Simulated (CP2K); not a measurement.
# C2H3BeN (BeMe(CN)), run twice

Aim: energy and forces of C2H3BeN (BeMe(CN)) at MNDO.

The results are computed with CP2K 2026.2.

**1. The structure to begin with**

The species is C2H3BeN (7 atoms), typed as a singlet with charge 0. SMILES: `[CH3][Be][C]#N`. The shape comes from GFN2-xTB, which is rough for such elements, and wasn't checked as a minimum.

Bond lengths: Be1–C2 1.714 Å, Be1–C6 1.687 Å, C6–N7 1.150 Å, C2–H3 1.091 Å, C2–H4 1.091 Å, C2–H5 1.092 Å. Angles: C2–Be1–C6 179.1°, Be1–C6–N7 179.4°, Be1–C2–H3 114.6°, Be1–C2–H4 114.0°, Be1–C2–H5 114.0°, H3–C2–H4 104.3°, H3–C2–H5 104.4°, H4–C2–H5 104.3°.

**2. Try one**

File mol.inp:

```
&GLOBAL
 PROJECT_NAME mol
 RUN_TYPE ENERGY_FORCE
 PRINT_LEVEL MEDIUM
&END GLOBAL
&FORCE_EVAL
 METHOD QS
 &DFT
  # Quickstep
  &QS
   METHOD MNDO
   EPS_DEFAULT 1.0E-10
   &SE
    &COULOMB
     CUTOFF [angstrom] 50
     RC_RANGE [angstrom] 0
    &END COULOMB
    &EXCHANGE
     CUTOFF [angstrom] 50
     RC_RANGE [angstrom] 0
    &END EXCHANGE
   &END SE
  &END QS
  # isolated system
  &POISSON
   PERIODIC NONE
   POISSON_SOLVER ANALYTIC
  &END POISSON
  &SCF
   SCF_GUESS ATOMIC
   EPS_SCF 1.0E-06
   MAXSCF 50
   &OT
    MINIMIZER CG
    PRECONDITIONER FULL_ALL
   &END OT
   &OUTER_SCF
    EPS_SCF 1.0E-06
    MAX_SCF 8
   &END OUTER_SCF
  &END SCF
  &PRINT
   &MOMENTS
    PERIODIC F
    REFERENCE COM
    MAX_MOMENT 1
   &END MOMENTS
   &MO_CUBES
    NLUMO 3
    NHOMO -1
    WRITE_CUBE F
   &END MO_CUBES
   &HIRSHFELD OFF
   &END HIRSHFELD
  &END PRINT
 &END DFT
 &SUBSYS
  &CELL
   ABC 11.7 11.6 15
   PERIODIC NONE
  &END CELL
  &COORD
   Be     0.009220     0.016580    -0.524630
   C     -0.000450    -0.010350     1.189130
   H      0.745870     0.633240     1.657160
   H      0.185750    -0.996460     1.618410
   H     -0.946920     0.303530     1.633210
   C      0.001310     0.021390    -2.211620
   N      0.005220     0.032070    -3.361650
  &END COORD
  &TOPOLOGY
   &CENTER_COORDINATES
   &END CENTER_COORDINATES
  &END TOPOLOGY
 &END SUBSYS
 # extra output
 &PRINT
  &FORCES ON
  &END FORCES
 &END PRINT
&END FORCE_EVAL
```

On the command line:

```console
$ OMP_NUM_THREADS=1 cp2k.psmp mol.inp > mol.out
```

The log of the run:

```text
Possible matches for unknown keyword

 MAXSCF

   keyword MAX_SCF in section %__ROOT__%FORCE_EVAL%DFT%SCF score:  109
   keyword MAX_SCF in section %__ROOT__%FORCE_EVAL%DFT%XAS%SCF score:  109
   keyword EPS_SCF in section %__ROOT__%FORCE_EVAL%DFT%SCF score:  106
   enum MOPAC in section %__ROOT__%FORCE_EVAL%DFT%SCF for keyword SCF_GUESS score:  106
   keyword ROKS_F in section %__ROOT__%FORCE_EVAL%DFT%SCF score:  106

 *******************************************************************************
 *   ___                                                                       *
 *  /   \                                                                      *
 * [ABORT]                                                                     *
 *  \___/             found an unknown keyword MAXSCF in section SCF           *
 *    |                                                                        *
 *  O/|                                                                        *
 * /| |                                                                        *
 * / \                                               input/input_parsing.F:253 *
 *******************************************************************************

 ===== Routine Calling Stack =====

            5 section_vals_parse
            4 section_vals_parse
            3 section_vals_parse
            2 section_vals_parse
            1 read_input

Program received signal SIGABRT: Process abort signal.

Backtrace for this error:
#0  0x5198df13f957 in ???
#1  0x5198ff9f4cac in __pthread_kill_implementation
#2  0x5198ff99bfb7 in raise
#3  0x5198ff985d37 in abort
#4  0x5198df812d83 in ???
#5  0x5198df814297 in ???
#6  0x5198df9842b7 in ???
#7  0x5198df9838f7 in ???
#8  0x5198df9838f7 in ???
#9  0x5198df9838f7 in ???
#10  0x5198df259807 in ???
#11  0x5198dfac4e8b in ???
#12  0x5198dfac9d0b in ???
#13  0x5198df1e0db3 in ???
#14  0x5198df1def13 in ???
#15  0x5198ff986573 in __libc_start_call_main
#16  0x5198ff986657 in __libc_start_main_impl
#17  0x5198df1df06f in ???
#18  0xffffffffffffffff in ???
```

It took 0.3 s on 1 thread of Arm Neoverse V1, shared host.

**3. Diagnosis**

The input was rejected.

The log says `\___/             found an unknown keyword MAXSCF in section SCF`. The fault: the input text is malformed or holds a word that the program doesn't know.

**4. Second attempt**

File qs.inp:

```
&GLOBAL
  PROJECT_NAME qs
  RUN_TYPE ENERGY_FORCE
  PRINT_LEVEL MEDIUM
&END GLOBAL
&FORCE_EVAL
  METHOD QS
  &DFT
    &QS
      METHOD MNDO
      EPS_DEFAULT 1.0E-10
      &SE
        &COULOMB
          CUTOFF [angstrom] 50
          RC_RANGE [angstrom] 0
        &END COULOMB
        &EXCHANGE
          CUTOFF [angstrom] 50
          RC_RANGE [angstrom] 0
        &END EXCHANGE
      &END SE
    &END QS
    &POISSON
      PERIODIC NONE
      POISSON_SOLVER ANALYTIC
    &END POISSON
    &SCF
      SCF_GUESS ATOMIC
      EPS_SCF 1.0E-06
      MAX_SCF 50
      &OT
        MINIMIZER CG
        PRECONDITIONER FULL_ALL
      &END OT
      &OUTER_SCF
        EPS_SCF 1.0E-06
        MAX_SCF 8
      &END OUTER_SCF
    &END SCF
    &PRINT
      &MOMENTS
        PERIODIC F
        REFERENCE COM
        MAX_MOMENT 1
      &END MOMENTS
      &MO_CUBES
        NLUMO 3
        NHOMO -1
        WRITE_CUBE F
      &END MO_CUBES
      &HIRSHFELD OFF
      &END HIRSHFELD
    &END PRINT
  &END DFT
  &SUBSYS
    &CELL
      ABC 11.7 11.6 15
      PERIODIC NONE
    &END CELL
    &COORD
      Be     0.009220     0.016580    -0.524630
      C     -0.000450    -0.010350     1.189130
      H      0.745870     0.633240     1.657160
      H      0.185750    -0.996460     1.618410
      H     -0.946920     0.303530     1.633210
      C      0.001310     0.021390    -2.211620
      N      0.005220     0.032070    -3.361650
    &END COORD
    &TOPOLOGY
      &CENTER_COORDINATES
      &END CENTER_COORDINATES
    &END TOPOLOGY
  &END SUBSYS
  &PRINT
    &FORCES ON
    &END FORCES
  &END PRINT
&END FORCE_EVAL
```

On the command line:

```console
$ OMP_NUM_THREADS=1 cp2k.psmp qs.inp > qs.out
```

The log of the run:

```text
CP2K| version string:                                       CP2K version 2026.2
 CP2K| Input file name                                                    qs.inp

 GLOBAL| Basis set file name                                           BASIS_SET
 GLOBAL| Potential file name                                           POTENTIAL
 GLOBAL| Coordinate file name                                      __STD_INPUT__
 GLOBAL| Method name                                                        CP2K
 GLOBAL| Project name                                                         qs
 GLOBAL| Run type                                                   ENERGY_FORCE
 GLOBAL| FFT library                                                       FFTW3
 GLOBAL| Diagonalization library                                       ScaLAPACK
 GLOBAL| Global print level                                               MEDIUM
 GLOBAL| Total number of message passing processes                             1
 GLOBAL| Number of threads for this process                                    1
 GLOBAL| CPU model name                                                  UNKNOWN

[... 166 lines left out ...]
  Step     Update method      Time    Convergence         Total energy    Change
[... 17 lines left out ...]
  Heat of formation [kcal/mol]:                               -22.68828665099798
[... 12 lines left out ...]
  Step     Update method      Time    Convergence         Total energy    Change
[... 14 lines left out ...]
  Total energy [eV]:                                         -534.31137712700684
[... 4 lines left out ...]
  outer SCF iter =    2 RMS gradient =   0.52E-06 energy =        -19.6355826644
[... 14 lines left out ...]
 SE_DIPOLE| Dipole type                                             non-periodic
[... 1 line left out ...]
 SE_DIPOLE| Moment [Debye]         -0.02724865      -0.01741747      -2.39462566
[... 2 lines left out ...]
 *** WARNING in qs_scf_post_se.F:140 :: Printing of MO cube files not ***
[... 44 lines left out ...]
 -------------------------------------------------------------------------------
```

Wall time 0.8 s (1 thread of Arm Neoverse V1, shared host).

**5. What came out**

Level: MNDO.

| quantity | value |
| --- | --- |
| total energy | -19.63558 Eh |
| dipole moment | 2.39 D |
| heat of formation | -22.7 kcal/mol |
| largest force on an atom | 4.211 eV/Å |

What this shows: The largest force is 4.21 eV/Å: the shape isn't a stationary point for this species at this level.
